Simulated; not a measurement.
# H5N2OSb: rigid scan of one bond length in Python

How does the energy of H5N2OSb change as one bond is stretched? Aim: a rigid scan of one bond length, for H5N2OSb, run from a script.

Computed with an electronic-structure code, driven from Python. Level of theory: PBE0+D4/def2-SVP.

## Step 1: The system

Bond lengths: N1–Sb2 2.048 Å, Sb2–N3 2.085 Å, Sb2–O4 1.958 Å, N1–H5 1.048 Å, N1–H6 1.115 Å, N3–H7 1.081 Å, N3–H8 0.981 Å, O4–H9 1.057 Å. Angles: N1–Sb2–N3 89.9°, N1–Sb2–O4 93.3°, N3–Sb2–O4 90.9°, Sb2–N1–H5 111.0°, Sb2–N1–H6 106.9°, H5–N1–H6 103.8°, Sb2–N3–H7 106.3°, Sb2–N3–H8 110.0°, H7–N3–H8 108.6°, Sb2–O4–H9 106.5°.

No structure file is read: the coordinates are typed or built in the script.

## Step 2: Script

Contents of run_scan.py:

```python
# -*- coding: utf-8 -*-
import dft as az
import matplotlib.pyplot as plt
import numpy as np

h5n2osb = (
    az.Crystal.molecule()
    .atom("N", (-0.3426, 1.1779, -1.0434))
    .atom("Sb", (0.6512, 0.6782, 0.6756))
    .atom("N", (1.4784, -0.975, -0.2887))
    .atom("O", (-0.8268, -0.4158, 1.3471))
    .atom("H", (-0.9107, 0.3705, -1.3962))
    .atom("H", (-1.1081, 1.9404, -0.7661))
    .atom("H", (1.9433, -1.5751, 0.4811))
    .atom("H", (0.7708, -1.5047, -0.7138))
    .atom("H", (-1.567, 0.2573, 1.6873))
)

symbols = [site.symbol for site in h5n2osb.cartesian_sites]
start = np.array([site.position_ang for site in h5n2osb.cartesian_sites])
axis = (start[2] - start[1]) / np.linalg.norm(start[2] - start[1])
moving = [2, 6, 7]
lengths, energies = [1.835, 1.918, 2.002, 2.085, 2.168, 2.252, 2.335, 2.46], []
for length in lengths:
    xyz = start.copy()
    xyz[moving] += (length - np.linalg.norm(start[2] - start[1])) * axis
    point = az.Crystal.molecule()
    for symbol, place in zip(symbols, xyz):
        point = point.atom(symbol, place.tolist())
    base = (
        point.calculation()
        .basis(gaussian="def2-SVP")
        .functional("pbe0", dispersion="d4")
    )
    report = base.run().report
    energies.append(report["free_energy_ev"])
    print(f"r = {length:6.3f} A  E = {energies[-1]:.5f} eV  <S^2> = {abs(report['mean_field']['state']['spin_squared']):.3f}")

fit = np.polynomial.Polynomial.fit(lengths, np.array(energies) - min(energies), 4).convert()
roots = [r.real for r in fit.deriv().roots() if abs(r.imag) < 1e-9 and fit.deriv(2)(r.real) > 0]
r_e = min(roots, key=lambda r: abs(r - lengths[int(np.argmin(energies))]))
print(f"minimum of the fit at {r_e:.4f} A, force constant {fit.deriv(2)(r_e):.2f} eV/A^2")
plt.figure(figsize=(4.5, 3))
plt.plot(lengths, np.array(energies) - min(energies), "o-")
plt.xlabel("bond length (A)")
plt.ylabel("E - E(min) (eV)")
plt.tight_layout()
plt.savefig("scan.png", dpi=100)
```

## Step 3: What the engine is handed

The engine receives this input (first run):

```yaml
crystal:
  periodic: [false, false, false]
  atoms:
    - { symbol: "N", position_ang: [-0.3426, 1.1779, -1.0434] }
    - { symbol: Sb, position_ang: [0.6512, 0.6782, 0.6756] }
    - { symbol: "N", position_ang: [1.3792170584000112, -0.7767779992104673, -0.17307849300668626] }
    - { symbol: O, position_ang: [-0.8268, -0.4158, 1.3471] }
    - { symbol: H, position_ang: [-0.9107, 0.3705, -1.3962] }
    - { symbol: H, position_ang: [-1.1081, 1.9404, -0.7661] }
    - { symbol: H, position_ang: [1.8441170584000113, -1.3768779992104674, 0.5967215069933137] }
    - { symbol: H, position_ang: [0.6716170584000113, -1.3064779992104674, -0.5981784930066862] }
    - { symbol: H, position_ang: [-1.567, 0.2573, 1.6873] }
basis:
  gaussian:
    orbitals: def2-SVP
hamiltonian:
  xc: pbe0
  dispersion: d4
```

## Step 4: The run

Command:

```sh
$ python run_scan.py
```

Standard output:

```text
r =  1.835 A  E = -11635.81085 eV  <S^2> = 0.000
r =  1.918 A  E = -11636.19742 eV  <S^2> = 0.000
r =  2.002 A  E = -11636.35760 eV  <S^2> = 0.000
r =  2.085 A  E = -11636.35750 eV  <S^2> = 0.000
r =  2.168 A  E = -11636.25015 eV  <S^2> = 0.000
r =  2.252 A  E = -11636.06919 eV  <S^2> = 0.000
r =  2.335 A  E = -11635.84538 eV  <S^2> = 0.000
r =  2.460 A  E = -11635.46431 eV  <S^2> = 0.000
minimum of the fit at 2.0421 A, force constant 19.26 eV/A^2
```

Wall time 28 s (1 thread of Arm Neoverse V1, shared host); peak memory 0.29 GiB.

## Step 5: What changed from run to run

The engine's inputs for some of the other runs:

Run 4, against run 1:

```diff
@@ -6 +6 @@
-    - { symbol: "N", position_ang: [1.3792170584000112, -0.7767779992104673, -0.17307849300668626] }
+    - { symbol: "N", position_ang: [1.4784019437406122, -0.9750038846614847, -0.28870226589588055] }
@@ -10,2 +10,2 @@
-    - { symbol: H, position_ang: [1.8441170584000113, -1.3768779992104674, 0.5967215069933137] }
-    - { symbol: H, position_ang: [0.6716170584000113, -1.3064779992104674, -0.5981784930066862] }
+    - { symbol: H, position_ang: [1.9433019437406123, -1.5751038846614847, 0.4810977341041195] }
+    - { symbol: H, position_ang: [0.7708019437406123, -1.5047038846614846, -0.7138022658958806] }
```

Run 5, against run 1:

```diff
@@ -6 +6 @@
-    - { symbol: "N", position_ang: [1.3792170584000112, -0.7767779992104673, -0.17307849300668626] }
+    - { symbol: "N", position_ang: [1.5113313256736918, -1.0408148786312226, -0.3270893584950932] }
@@ -10,2 +10,2 @@
-    - { symbol: H, position_ang: [1.8441170584000113, -1.3768779992104674, 0.5967215069933137] }
-    - { symbol: H, position_ang: [0.6716170584000113, -1.3064779992104674, -0.5981784930066862] }
+    - { symbol: H, position_ang: [1.9762313256736919, -1.6409148786312227, 0.44271064150490685] }
+    - { symbol: H, position_ang: [0.8037313256736919, -1.5705148786312226, -0.7521893584950932] }
```

Run 7, against run 1:

```diff
@@ -6 +6 @@
-    - { symbol: "N", position_ang: [1.3792170584000112, -0.7767779992104673, -0.17307849300668626] }
+    - { symbol: "N", position_ang: [1.5775868290812132, -1.173229770112502, -0.4043260387850749] }
@@ -10,2 +10,2 @@
-    - { symbol: H, position_ang: [1.8441170584000113, -1.3768779992104674, 0.5967215069933137] }
-    - { symbol: H, position_ang: [0.6716170584000113, -1.3064779992104674, -0.5981784930066862] }
+    - { symbol: H, position_ang: [2.0424868290812133, -1.7733297701125021, 0.36547396121492515] }
+    - { symbol: H, position_ang: [0.8699868290812133, -1.702929770112502, -0.8294260387850748] }
```

## Step 6: What each run gave

The 8 runs, in the order started:

```csv
run,distance (Å),energy from run 3 (eV),SCF cycles,CPU time (s)
1,1.83,0.5468,18,3.4
2,1.92,0.1602,18,3.4
3,2.00,0.0000,18,3.3
4,2.08,0.0001,19,3.5
5,2.17,0.1075,19,3.4
6,2.25,0.2884,19,3.5
7,2.33,0.5122,19,3.2
8,2.46,0.8933,19,3.2
```

## Step 7: Summary of results

```
                        quantity     value
bond length at the fit's minimum  2.0421 Å
                   runs compared         8
                 range of energy  0.893 eV
      lowest point, distance (Å)      2.00
```

What this shows: The lowest point, at 2.00, lies inside the range. The ends stand 0.547 and 0.893 eV above it. Notes:
- The rest of the molecule is held rigid at a force-field or estimated start geometry, and the basis set is modest; single-reference methods fail as a bond breaks.
- def2 sets replace the cores of elements past krypton by effective core potentials.
- The orbitals are restricted, so S² is zero by construction.
